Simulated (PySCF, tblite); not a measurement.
# C₈H₅F₃O: changes of charge, part 3 of 4

tblite 0.8.0 and PySCF 2.14.0. Atoms count from 0.

### 17 Single point (C8H5F3O): TPSS-D3(BJ)/ma-def2-SVP

Geometry: PBE0-D3(BJ)/ma-def2-SVP, that of another charge or spin state.

Job settings and geometry (Å):

```
{"job": {"kind": "sp", "xc": "TPSS", "basis": "ma-def2-SVP", "d3": "d3bj", "grid": 3}, "charge": 0, "multiplicity": 1}
O      3.748833     1.195420    -0.197158
C      3.033386     0.187161    -0.367202
C      1.617506     0.111007    -0.203616
C      0.902438    -1.106898    -0.423911
C     -0.461389    -1.188754    -0.266123
C     -1.216191    -0.045758     0.120993
C     -2.663035    -0.168223     0.338383
F     -3.285986     1.017227     0.498961
F     -3.007420    -0.902583     1.446443
F     -3.314053    -0.803678    -0.676266
C     -0.523657     1.169170     0.348939
C      0.841877     1.250854     0.190140
H      3.511290    -0.780144    -0.680732
H      1.466149    -1.995955    -0.728343
H     -0.975539    -2.137634    -0.444661
H     -1.088822     2.055158     0.650020
H      1.371513     2.191384     0.360077
```

The program printed:

```text
coarse grid: 74880 points
cycle   1  E = -681.9874944681  dE =  1.742e+00  |g| = 1.146e+00  |ddm| = 1.189e+01
cycle   2  E = -678.6836676133  dE =  3.304e+00  |g| = 3.276e+00  |ddm| = 8.655e+00
cycle   3  E = -681.7833039823  dE = -3.100e+00  |g| = 1.239e+00  |ddm| = 8.344e+00
cycle   4  E = -682.2237117299  dE = -4.404e-01  |g| = 2.678e-01  |ddm| = 2.722e+00
cycle   5  E = -682.2072654887  dE =  1.645e-02  |g| = 3.555e-01  |ddm| = 1.646e+00
cycle   6  E = -682.2413304254  dE = -3.406e-02  |g| = 7.477e-02  |ddm| = 1.044e+00
cycle   7  E = -682.2426471358  dE = -1.317e-03  |g| = 3.034e-02  |ddm| = 2.729e-01
cycle   8  E = -682.2428706399  dE = -2.235e-04  |g| = 1.001e-02  |ddm| = 9.355e-02
cycle   9  E = -682.2428949568  dE = -2.432e-05  |g| = 2.296e-03  |ddm| = 3.188e-02
cycle  10  E = -682.2428962017  dE = -1.245e-06  |g| = 6.635e-04  |ddm| = 1.011e-02
final grid: 218856 points
cycle  11  E = -682.2431094927  dE =  3.966e-07  |g| = 1.635e-03  |ddm| = 3.108e-02
cycle  12  E = -682.2431054750  dE =  4.018e-06  |g| = 4.264e-03  |ddm| = 2.382e-02
cycle  13  E = -682.2431100546  dE = -4.580e-06  |g| = 7.482e-04  |ddm| = 1.872e-02
cycle  14  E = -682.2431101787  dE = -1.241e-07  |g| = 1.202e-04  |ddm| = 2.959e-03
cycle  15  E = -682.2431101824  dE = -3.638e-09  |g| = 3.310e-05  |ddm| = 4.419e-04
converged SCF energy = -682.2431101824
```

Wall time 77 s (1 thread of Arm Neoverse V1, shared host); peak memory 0.75 GiB.

### 18 Single point (C8H5F3O− (doublet), [O-][CH]c1ccc(C(F)(F)F)cc1): TPSS-D3(BJ)/ma-def2-SVP

Geometry: PBE0-D3(BJ)/ma-def2-SVP.

The job, as its differences from that of step 17:

```diff
@@ -1,2 +1,2 @@
-{"job": {"kind": "sp", "xc": "TPSS", "basis": "ma-def2-SVP", "d3": "d3bj", "grid": 3}, "charge": 0, "multiplicity": 1}
+{"job": {"kind": "sp", "xc": "TPSS", "basis": "ma-def2-SVP", "d3": "d3bj", "grid": 3}, "charge": -1, "multiplicity": 2}
 O      3.748833     1.195420    -0.197158
```

The program printed:

```text
final grid: 218856 points
cycle   1  E = -682.2024542969  dE =  6.054e-02  |g| = 3.885e-01  |ddm| = 3.181e+01
cycle   2  E = -681.8246798578  dE =  3.778e-01  |g| = 8.831e-01  |ddm| = 3.232e+01
cycle   3  E = -682.2626262820  dE = -4.379e-01  |g| = 2.218e-01  |ddm| = 6.644e+00
cycle   4  E = -682.2897270761  dE = -2.710e-02  |g| = 6.258e-02  |ddm| = 1.155e+00
cycle   5  E = -682.2918486047  dE = -2.122e-03  |g| = 2.374e-02  |ddm| = 8.750e-01
cycle   6  E = -682.2920616366  dE = -2.130e-04  |g| = 4.974e-03  |ddm| = 1.008e-01
cycle   7  E = -682.2920701305  dE = -8.494e-06  |g| = 3.379e-03  |ddm| = 5.655e-02
cycle   8  E = -682.2920756278  dE = -5.497e-06  |g| = 1.754e-03  |ddm| = 4.014e-02
cycle   9  E = -682.2920774830  dE = -1.855e-06  |g| = 7.496e-04  |ddm| = 1.217e-02
cycle  10  E = -682.2920778262  dE = -3.432e-07  |g| = 3.977e-04  |ddm| = 7.240e-03
cycle  11  E = -682.2920779536  dE = -1.274e-07  |g| = 1.808e-04  |ddm| = 3.925e-03
cycle  12  E = -682.2920779756  dE = -2.205e-08  |g| = 8.321e-05  |ddm| = 2.146e-03
cycle  13  E = -682.2920779773  dE = -1.662e-09  |g| = 6.302e-05  |ddm| = 2.384e-03
converged SCF energy = -682.2920779773
```

Wall time 2.3 min (1 thread of Arm Neoverse V1, shared host); peak memory 0.77 GiB.

### 19 Changes of charge: TPSS-D3(BJ)/ma-def2-SVP

This step combines the energies above: geometries from PBE0-D3(BJ)/ma-def2-SVP, zero-point and thermal terms from GFN2-xTB.

Job settings and geometry (Å):

```
{"job": {"kind": "rx", "dirs": [-1], "geom": {"xc": "PBE0", "basis": "ma-def2-SVP", "d3": "d3bj", "grid": 1}, "level": {"xc": "TPSS", "basis": "ma-def2-SVP", "d3": "d3bj", "grid": 3}}, "charge": 0, "multiplicity": 1}
O      3.682562     1.230758     0.044442
C      3.054253     0.223134    -0.161638
C      1.577184     0.127798    -0.084690
C      0.947302    -1.091066    -0.356110
C     -0.437899    -1.193735    -0.292916
C     -1.193065    -0.068486     0.044746
C     -2.690105    -0.205953     0.153159
F     -3.306715     0.978531     0.171120
F     -3.036096    -0.850790     1.278109
F     -3.196966    -0.908318    -0.868011
C     -0.571543     1.152637     0.321218
C      0.812810     1.250034     0.253748
H      3.571966    -0.731221    -0.432488
H      1.550200    -1.964074    -0.621440
H     -0.934045    -2.141900    -0.508922
H     -1.176153     2.022657     0.581696
H      1.325039     2.192522     0.460162
```

Output (the driver's rows laid out field by field):

```text
ionisation and electron attachment, TPSS-D3(BJ)/ma-def2-SVP // PBE0-D3(BJ)/ma-def2-SVP

row 1
  change                  reduction
  charge                  -1
  multiplicity            2
  vertical_ev             0.8074
  vertical_s2             0.754
  formula                 C8H5F3O
  smiles                  [O-][CH]c1ccc(C(F)(F)F)cc1
  kept                    yes
  pieces                  1
  point_group             C1
  adiabatic_electronic_ev 1.1909
  adiabatic_ev            1.2693
  free_energy_ev          1.2854
  s2                      0.754
  bonds_moved             1 2 1.482 1.427; 0 1 1.205 1.248; 5 6 1.507 1.468; 2 11 1.399 1.434
  spin_on                 5 C 0.24; 0 O 0.213; 1 C 0.178; 2 C 0.132
  charge_moved            0 O -0.185; 1 C -0.127; 5 C -0.117
  vertical_back_ev        1.3325
  relaxation_parent_ev    0.1415
  relaxation_ion_ev       0.3835
  reorganisation_ev       0.525
```

Run time: 7.4 min. Hardware: 1 thread of Arm Neoverse V1, shared host; peak memory 0.77 GiB.

Energy taken up on oxidation, or given off on reduction (eV; adiabatic with zero-point energy):

| change | product | vertical | adiabatic | free energy | reorganisation | ⟨S²⟩ |
| --- | --- | --- | --- | --- | --- | --- |
| reduction (multiplicity 2) | [O-][CH]c1ccc(C(F)(F)F)cc1 | 0.81 | 1.27 | 1.29 | 0.53 | 0.75 |

On reduction to multiplicity 2 charge changes most on O0 (-0.18 e), C1 (-0.13 e), C5 (-0.12 e); the spin sits on C5 (0.24), O0 (0.21), C1 (0.18); the bond C1–C2 goes from 1.482 to 1.427 Å.

### 20 Single point (C8H5F3O): BLYP-D3(BJ)/ma-def2-SVP

Geometry: PBE0-D3(BJ)/ma-def2-SVP.

The job, as its differences from that of step 19:

```diff
@@ -1,2 +1,2 @@
-{"job": {"kind": "rx", "dirs": [-1], "geom": {"xc": "PBE0", "basis": "ma-def2-SVP", "d3": "d3bj", "grid": 1}, "level": {"xc": "TPSS", "basis": "ma-def2-SVP", "d3": "d3bj", "grid": 3}}, "charge": 0, "multiplicity": 1}
+{"job": {"kind": "sp", "xc": "BLYP", "basis": "ma-def2-SVP", "d3": "d3bj", "grid": 1, "scf": {"conv": 1e-06}}, "charge": 0, "multiplicity": 1}
 O      3.682562     1.230758     0.044442
```

The program printed:

```text
final grid: 74880 points
cycle   1  E = -681.7525366979  dE =  1.893e+00  |g| = 1.175e+00  |ddm| = 1.231e+01
cycle   2  E = -678.6506913529  dE =  3.102e+00  |g| = 3.274e+00  |ddm| = 9.953e+00
cycle   3  E = -681.4831831279  dE = -2.832e+00  |g| = 1.344e+00  |ddm| = 9.336e+00
cycle   4  E = -682.0007155865  dE = -5.175e-01  |g| = 2.819e-01  |ddm| = 3.020e+00
cycle   5  E = -681.9861148577  dE =  1.460e-02  |g| = 3.668e-01  |ddm| = 1.830e+00
cycle   6  E = -682.0194031810  dE = -3.329e-02  |g| = 8.207e-02  |ddm| = 1.005e+00
cycle   7  E = -682.0209481993  dE = -1.545e-03  |g| = 3.532e-02  |ddm| = 2.978e-01
cycle   8  E = -682.0212534491  dE = -3.052e-04  |g| = 1.119e-02  |ddm| = 9.981e-02
cycle   9  E = -682.0212826774  dE = -2.923e-05  |g| = 2.608e-03  |ddm| = 4.305e-02
cycle  10  E = -682.0212842803  dE = -1.603e-06  |g| = 8.007e-04  |ddm| = 1.255e-02
cycle  11  E = -682.0212844221  dE = -1.418e-07  |g| = 3.770e-04  |ddm| = 2.988e-03
converged SCF energy = -682.0212844221
```

Run time: 31 s. Hardware: 1 thread of Arm Neoverse V1, shared host; peak memory 0.65 GiB.

### 21 Single point (C8H5F3O− (doublet)): BLYP-D3(BJ)/ma-def2-SVP

Geometry: PBE0-D3(BJ)/ma-def2-SVP, that of another charge or spin state.

The job, as its differences from that of step 20:

```diff
@@ -1,2 +1,2 @@
-{"job": {"kind": "sp", "xc": "BLYP", "basis": "ma-def2-SVP", "d3": "d3bj", "grid": 1, "scf": {"conv": 1e-06}}, "charge": 0, "multiplicity": 1}
+{"job": {"kind": "sp", "xc": "BLYP", "basis": "ma-def2-SVP", "d3": "d3bj", "grid": 1, "scf": {"conv": 1e-06}}, "charge": -1, "multiplicity": 2}
 O      3.682562     1.230758     0.044442
```

The program printed:

```text
final grid: 74880 points
cycle   1  E = -681.7053068541  dE =  1.941e+00  |g| = 8.903e-01  |ddm| = 8.739e+00
cycle   2  E = -676.9542216108  dE =  4.751e+00  |g| = 2.578e+00  |ddm| = 2.896e+03
cycle   3  E = -681.6137362076  dE = -4.660e+00  |g| = 8.443e-01  |ddm| = 2.895e+03
cycle   4  E = -682.0358484481  dE = -4.221e-01  |g| = 1.521e-01  |ddm| = 4.968e+00
cycle   5  E = -682.0181081480  dE =  1.774e-02  |g| = 2.534e-01  |ddm| = 5.064e+00
cycle   6  E = -682.0452379260  dE = -2.713e-02  |g| = 6.734e-02  |ddm| = 1.310e+00
cycle   7  E = -682.0482316377  dE = -2.994e-03  |g| = 3.033e-02  |ddm| = 8.874e-01
cycle   8  E = -682.0487085901  dE = -4.770e-04  |g| = 5.138e-03  |ddm| = 4.724e-01
cycle   9  E = -682.0487236281  dE = -1.504e-05  |g| = 2.642e-03  |ddm| = 3.871e-02
cycle  10  E = -682.0487262537  dE = -2.626e-06  |g| = 1.547e-03  |ddm| = 1.958e-02
cycle  11  E = -682.0487275414  dE = -1.288e-06  |g| = 5.543e-04  |ddm| = 1.066e-02
cycle  12  E = -682.0487276941  dE = -1.527e-07  |g| = 2.769e-04  |ddm| = 3.311e-03
converged SCF energy = -682.0487276941
```

It took 42 s on 1 thread of Arm Neoverse V1, shared host; peak memory 0.66 GiB.

### 22 Single point (C₈H₅F₃O): BLYP-D3(BJ)/ma-def2-SVP

Geometry: PBE0-D3(BJ)/ma-def2-SVP, that of another charge or spin state.

Job settings and geometry (Å):

```
{"job": {"kind": "sp", "xc": "BLYP", "basis": "ma-def2-SVP", "d3": "d3bj", "grid": 1, "scf": {"conv": 1e-06}}, "charge": 0, "multiplicity": 1}
O      3.748833     1.195420    -0.197158
C      3.033386     0.187161    -0.367202
C      1.617506     0.111007    -0.203616
C      0.902438    -1.106898    -0.423911
C     -0.461389    -1.188754    -0.266123
C     -1.216191    -0.045758     0.120993
C     -2.663035    -0.168223     0.338383
F     -3.285986     1.017227     0.498961
F     -3.007420    -0.902583     1.446443
F     -3.314053    -0.803678    -0.676266
C     -0.523657     1.169170     0.348939
C      0.841877     1.250854     0.190140
H      3.511290    -0.780144    -0.680732
H      1.466149    -1.995955    -0.728343
H     -0.975539    -2.137634    -0.444661
H     -1.088822     2.055158     0.650020
H      1.371513     2.191384     0.360077
```

The program printed:

```text
final grid: 74880 points
cycle   1  E = -681.7375009797  dE =  1.758e+00  |g| = 1.192e+00  |ddm| = 1.220e+01
cycle   2  E = -678.1492465937  dE =  3.588e+00  |g| = 3.442e+00  |ddm| = 1.069e+01
cycle   3  E = -681.4844851562  dE = -3.335e+00  |g| = 1.336e+00  |ddm| = 1.001e+01
cycle   4  E = -681.9945888718  dE = -5.101e-01  |g| = 2.974e-01  |ddm| = 3.025e+00
cycle   5  E = -681.9719109347  dE =  2.268e-02  |g| = 4.076e-01  |ddm| = 1.974e+00
cycle   6  E = -682.0157430898  dE = -4.383e-02  |g| = 9.153e-02  |ddm| = 1.160e+00
cycle   7  E = -682.0177053034  dE = -1.962e-03  |g| = 3.608e-02  |ddm| = 3.666e-01
cycle   8  E = -682.0180115881  dE = -3.063e-04  |g| = 1.295e-02  |ddm| = 1.211e-01
cycle   9  E = -682.0180512540  dE = -3.967e-05  |g| = 3.027e-03  |ddm| = 4.470e-02
cycle  10  E = -682.0180534576  dE = -2.204e-06  |g| = 8.806e-04  |ddm| = 1.444e-02
cycle  11  E = -682.0180536323  dE = -1.747e-07  |g| = 2.222e-04  |ddm| = 4.509e-03
converged SCF energy = -682.0180536323
```

It took 31 s on 1 thread of Arm Neoverse V1, shared host; peak memory 0.65 GiB.

### 23 Single point (C8H5F3O− (doublet), [O-][CH]c1ccc(C(F)(F)F)cc1): BLYP-D3(BJ)/ma-def2-SVP

Geometry: PBE0-D3(BJ)/ma-def2-SVP.

The job, as its differences from that of step 22:

```diff
@@ -1,2 +1,2 @@
-{"job": {"kind": "sp", "xc": "BLYP", "basis": "ma-def2-SVP", "d3": "d3bj", "grid": 1, "scf": {"conv": 1e-06}}, "charge": 0, "multiplicity": 1}
+{"job": {"kind": "sp", "xc": "BLYP", "basis": "ma-def2-SVP", "d3": "d3bj", "grid": 1, "scf": {"conv": 1e-06}}, "charge": -1, "multiplicity": 2}
 O      3.748833     1.195420    -0.197158
```

The program printed:

```text
final grid: 74880 points
cycle   1  E = -681.7217914652  dE =  1.774e+00  |g| = 8.901e-01  |ddm| = 8.655e+00
cycle   2  E = -676.5081918255  dE =  5.214e+00  |g| = 2.642e+00  |ddm| = 3.116e+03
cycle   3  E = -681.5732603045  dE = -5.065e+00  |g| = 8.900e-01  |ddm| = 3.115e+03
cycle   4  E = -682.0512251196  dE = -4.780e-01  |g| = 1.535e-01  |ddm| = 5.378e+00
cycle   5  E = -682.0283962340  dE =  2.283e-02  |g| = 2.806e-01  |ddm| = 6.182e+00
cycle   6  E = -682.0605955132  dE = -3.220e-02  |g| = 6.987e-02  |ddm| = 2.031e+00
cycle   7  E = -682.0637629540  dE = -3.167e-03  |g| = 3.095e-02  |ddm| = 6.638e-01
cycle   8  E = -682.0642697557  dE = -5.068e-04  |g| = 4.864e-03  |ddm| = 5.611e-01
cycle   9  E = -682.0642817423  dE = -1.199e-05  |g| = 2.965e-03  |ddm| = 5.635e-02
cycle  10  E = -682.0642854741  dE = -3.732e-06  |g| = 1.378e-03  |ddm| = 1.474e-02
cycle  11  E = -682.0642864342  dE = -9.600e-07  |g| = 5.648e-04  |ddm| = 1.635e-02
converged SCF energy = -682.0642864342
```

Wall time 38 s (1 thread of Arm Neoverse V1, shared host); peak memory 0.66 GiB.

### 24 Single point (C₈H₅F₃O): BLYP-D3(BJ)/ma-def2-SVP in dichloromethane

Geometry: PBE0-D3(BJ)/ma-def2-SVP.

Job settings and geometry (Å):

```
{"job": {"kind": "sp", "xc": "BLYP", "basis": "ma-def2-SVP", "d3": "d3bj", "grid": 1, "solvent": "dichloromethane", "scf": {"conv": 1e-06}}, "charge": 0, "multiplicity": 1}
O      3.682562     1.230758     0.044442
C      3.054253     0.223134    -0.161638
C      1.577184     0.127798    -0.084690
C      0.947302    -1.091066    -0.356110
C     -0.437899    -1.193735    -0.292916
C     -1.193065    -0.068486     0.044746
C     -2.690105    -0.205953     0.153159
F     -3.306715     0.978531     0.171120
F     -3.036096    -0.850790     1.278109
F     -3.196966    -0.908318    -0.868011
C     -0.571543     1.152637     0.321218
C      0.812810     1.250034     0.253748
H      3.571966    -0.731221    -0.432488
H      1.550200    -1.964074    -0.621440
H     -0.934045    -2.141900    -0.508922
H     -1.176153     2.022657     0.581696
H      1.325039     2.192522     0.460162
```

The program printed:

```text
final grid: 74880 points
cycle   1  E = -681.7737761369  dE =  1.872e+00  |g| = 1.156e+00  |ddm| = 1.238e+01
cycle   2  E = -680.6030960382  dE =  1.171e+00  |g| = 2.658e+00  |ddm| = 5.415e+01
cycle   3  E = -681.9822319240  dE = -1.379e+00  |g| = 4.625e-01  |ddm| = 5.361e+01
cycle   4  E = -682.0263169366  dE = -4.409e-02  |g| = 1.355e-01  |ddm| = 1.489e+00
cycle   5  E = -682.0290294283  dE = -2.712e-03  |g| = 5.427e-02  |ddm| = 4.885e-01
cycle   6  E = -682.0296593208  dE = -6.299e-04  |g| = 1.876e-02  |ddm| = 1.619e-01
cycle   7  E = -682.0297447003  dE = -8.538e-05  |g| = 6.604e-03  |ddm| = 6.027e-02
cycle   8  E = -682.0297570579  dE = -1.236e-05  |g| = 1.442e-03  |ddm| = 2.684e-02
cycle   9  E = -682.0297574716  dE = -4.137e-07  |g| = 5.284e-04  |ddm| = 4.079e-03
converged SCF energy = -682.0297574716
```

Run time: 13 s. Hardware: 1 thread of Arm Neoverse V1, shared host; peak memory 1.3 GiB.

### 25 Single point (C8H5F3O− (doublet), [O-][CH]c1ccc(C(F)(F)F)cc1): BLYP-D3(BJ)/ma-def2-SVP in dichloromethane

Geometry: PBE0-D3(BJ)/ma-def2-SVP.

Job settings and geometry (Å):

```
{"job": {"kind": "sp", "xc": "BLYP", "basis": "ma-def2-SVP", "d3": "d3bj", "grid": 1, "solvent": "dichloromethane", "scf": {"conv": 1e-06}}, "charge": -1, "multiplicity": 2}
O      3.748833     1.195420    -0.197158
C      3.033386     0.187161    -0.367202
C      1.617506     0.111007    -0.203616
C      0.902438    -1.106898    -0.423911
C     -0.461389    -1.188754    -0.266123
C     -1.216191    -0.045758     0.120993
C     -2.663035    -0.168223     0.338383
F     -3.285986     1.017227     0.498961
F     -3.007420    -0.902583     1.446443
F     -3.314053    -0.803678    -0.676266
C     -0.523657     1.169170     0.348939
C      0.841877     1.250854     0.190140
H      3.511290    -0.780144    -0.680732
H      1.466149    -1.995955    -0.728343
H     -0.975539    -2.137634    -0.444661
H     -1.088822     2.055158     0.650020
H      1.371513     2.191384     0.360077
```

The program printed:

```text
final grid: 74880 points
cycle   1  E = -681.8110355005  dE =  1.685e+00  |g| = 8.762e-01  |ddm| = 8.703e+00
cycle   2  E = -678.5378665849  dE =  3.273e+00  |g| = 2.349e+00  |ddm| = 7.486e+02
cycle   3  E = -681.8380376158  dE = -3.300e+00  |g| = 7.489e-01  |ddm| = 7.487e+02
cycle   4  E = -682.1236437726  dE = -2.856e-01  |g| = 1.146e-01  |ddm| = 2.680e+00
cycle   5  E = -682.1213546788  dE =  2.289e-03  |g| = 1.361e-01  |ddm| = 1.071e+00
cycle   6  E = -682.1300862971  dE = -8.732e-03  |g| = 3.900e-02  |ddm| = 7.492e-01
cycle   7  E = -682.1308147409  dE = -7.284e-04  |g| = 1.848e-02  |ddm| = 1.373e-01
cycle   8  E = -682.1309733152  dE = -1.586e-04  |g| = 5.745e-03  |ddm| = 1.185e-01
cycle   9  E = -682.1309901020  dE = -1.679e-05  |g| = 1.830e-03  |ddm| = 3.753e-02
cycle  10  E = -682.1309920355  dE = -1.934e-06  |g| = 7.756e-04  |ddm| = 1.036e-02
cycle  11  E = -682.1309923306  dE = -2.951e-07  |g| = 3.725e-04  |ddm| = 7.806e-03
converged SCF energy = -682.1309923306
```

Run time: 22 s. Hardware: 1 thread of Arm Neoverse V1, shared host; peak memory 1.3 GiB.

### 26 Changes of charge: BLYP-D3(BJ)/ma-def2-SVP

This step combines the energies above: geometries from PBE0-D3(BJ)/ma-def2-SVP, zero-point and thermal terms from GFN2-xTB.

Job settings and geometry (Å):

```
{"job": {"kind": "rx", "dirs": [-1], "geom": {"xc": "PBE0", "basis": "ma-def2-SVP", "d3": "d3bj", "grid": 1}, "level": {"xc": "BLYP", "basis": "ma-def2-SVP", "d3": "d3bj", "grid": 1, "scf": {"conv": 1e-06}, "solvents": ["dichloromethane"]}}, "charge": 0, "multiplicity": 1}
O      3.682562     1.230758     0.044442
C      3.054253     0.223134    -0.161638
C      1.577184     0.127798    -0.084690
C      0.947302    -1.091066    -0.356110
C     -0.437899    -1.193735    -0.292916
C     -1.193065    -0.068486     0.044746
C     -2.690105    -0.205953     0.153159
F     -3.306715     0.978531     0.171120
F     -3.036096    -0.850790     1.278109
F     -3.196966    -0.908318    -0.868011
C     -0.571543     1.152637     0.321218
C      0.812810     1.250034     0.253748
H      3.571966    -0.731221    -0.432488
H      1.550200    -1.964074    -0.621440
H     -0.934045    -2.141900    -0.508922
H     -1.176153     2.022657     0.581696
H      1.325039     2.192522     0.460162
```

Output (the driver's rows laid out field by field):

```text
ionisation and electron attachment, BLYP-D3(BJ)/ma-def2-SVP // PBE0-D3(BJ)/ma-def2-SVP

row 1
  change                  reduction
  charge                  -1
  multiplicity            2
  vertical_ev             0.7468
  vertical_s2             0.752
  formula                 C8H5F3O
  smiles                  [O-][CH]c1ccc(C(F)(F)F)cc1
  kept                    yes
  pieces                  1
  point_group             C1
  adiabatic_electronic_ev 1.1701
  adiabatic_ev            1.2485
  free_energy_ev          1.2646
  s2                      0.752
  bonds_moved             1 2 1.482 1.427; 0 1 1.205 1.248; 5 6 1.507 1.468; 2 11 1.399 1.434
  spin_on                 5 C 0.226; 0 O 0.211; 1 C 0.178; 2 C 0.131
  charge_moved            0 O -0.184; 1 C -0.127; 5 C -0.116
  vertical_back_ev        1.2581
  relaxation_parent_ev    0.0879
  relaxation_ion_ev       0.4234
  reorganisation_ev       0.5113
  solution                solvent dichloromethane, absolute_potential_v 2.8492, solvation_parent_kj -22.25, solvation_ion_kj -175.14
```

Run time: 3 min. Hardware: 1 thread of Arm Neoverse V1, shared host; peak memory 1.3 GiB.

Energy taken up on oxidation, or given off on reduction (eV; adiabatic with zero-point energy):

| change | product | vertical | adiabatic | free energy | reorganisation | ⟨S²⟩ |
| --- | --- | --- | --- | --- | --- | --- |
| reduction (multiplicity 2) | [O-][CH]c1ccc(C(F)(F)F)cc1 | 0.75 | 1.25 | 1.26 | 0.51 | 0.75 |

On reduction to multiplicity 2 charge changes most on O0 (-0.18 e), C1 (-0.13 e), C5 (-0.12 e); the spin sits on C5 (0.23), O0 (0.21), C1 (0.18); the bond C1–C2 goes from 1.482 to 1.427 Å; the absolute potential is 2.85 V in dichloromethane.

### 27 Single point (C8H5F3O): HSE06/6-311+G**

Geometry: PBE0-D3(BJ)/ma-def2-SVP.

The job, as its differences from that of step 26:

```diff
@@ -1,2 +1,2 @@
-{"job": {"kind": "rx", "dirs": [-1], "geom": {"xc": "PBE0", "basis": "ma-def2-SVP", "d3": "d3bj", "grid": 1}, "level": {"xc": "BLYP", "basis": "ma-def2-SVP", "d3": "d3bj", "grid": 1, "scf": {"conv": 1e-06}, "solvents": ["dichloromethane"]}}, "charge": 0, "multiplicity": 1}
+{"job": {"kind": "sp", "xc": "HSE06", "basis": "6-311+G**", "grid": 2, "scf": {"conv": 1e-10, "max_cycle": 100}}, "charge": 0, "multiplicity": 1}
 O      3.682562     1.230758     0.044442
```

The program printed:

```text
final grid: 162544 points
cycle   1  E = -681.9034488236  dE =  2.267e+00  |g| = 1.166e+00  |ddm| = 2.876e+01
cycle   2  E = -681.1473766582  dE =  7.561e-01  |g| = 2.301e+00  |ddm| = 6.792e+01
cycle   3  E = -682.1179948660  dE = -9.706e-01  |g| = 3.813e-01  |ddm| = 5.918e+01
cycle   4  E = -682.1453402975  dE = -2.735e-02  |g| = 1.155e-01  |ddm| = 2.917e+00
cycle   5  E = -682.1472969079  dE = -1.957e-03  |g| = 3.821e-02  |ddm| = 7.689e-01
cycle   6  E = -682.1476243425  dE = -3.274e-04  |g| = 1.442e-02  |ddm| = 2.450e-01
cycle   7  E = -682.1476769898  dE = -5.265e-05  |g| = 3.942e-03  |ddm| = 5.636e-02
cycle   8  E = -682.1476807066  dE = -3.717e-06  |g| = 9.928e-04  |ddm| = 2.939e-02
cycle   9  E = -682.1476809445  dE = -2.379e-07  |g| = 4.465e-04  |ddm| = 6.752e-03
cycle  10  E = -682.1476809937  dE = -4.923e-08  |g| = 1.397e-04  |ddm| = 2.208e-03
cycle  11  E = -682.1476809980  dE = -4.290e-09  |g| = 6.448e-05  |ddm| = 7.741e-04
cycle  12  E = -682.1476809990  dE = -9.707e-10  |g| = 7.245e-06  |ddm| = 3.820e-04
cycle  13  E = -682.1476809990  dE = -2.274e-13  |g| = 6.079e-06  |ddm| = 1.366e-04
converged SCF energy = -682.1476809990
```

Wall time 88 s (1 thread of Arm Neoverse V1, shared host); peak memory 1.4 GiB.

(Part 3 of 4 ends here.)
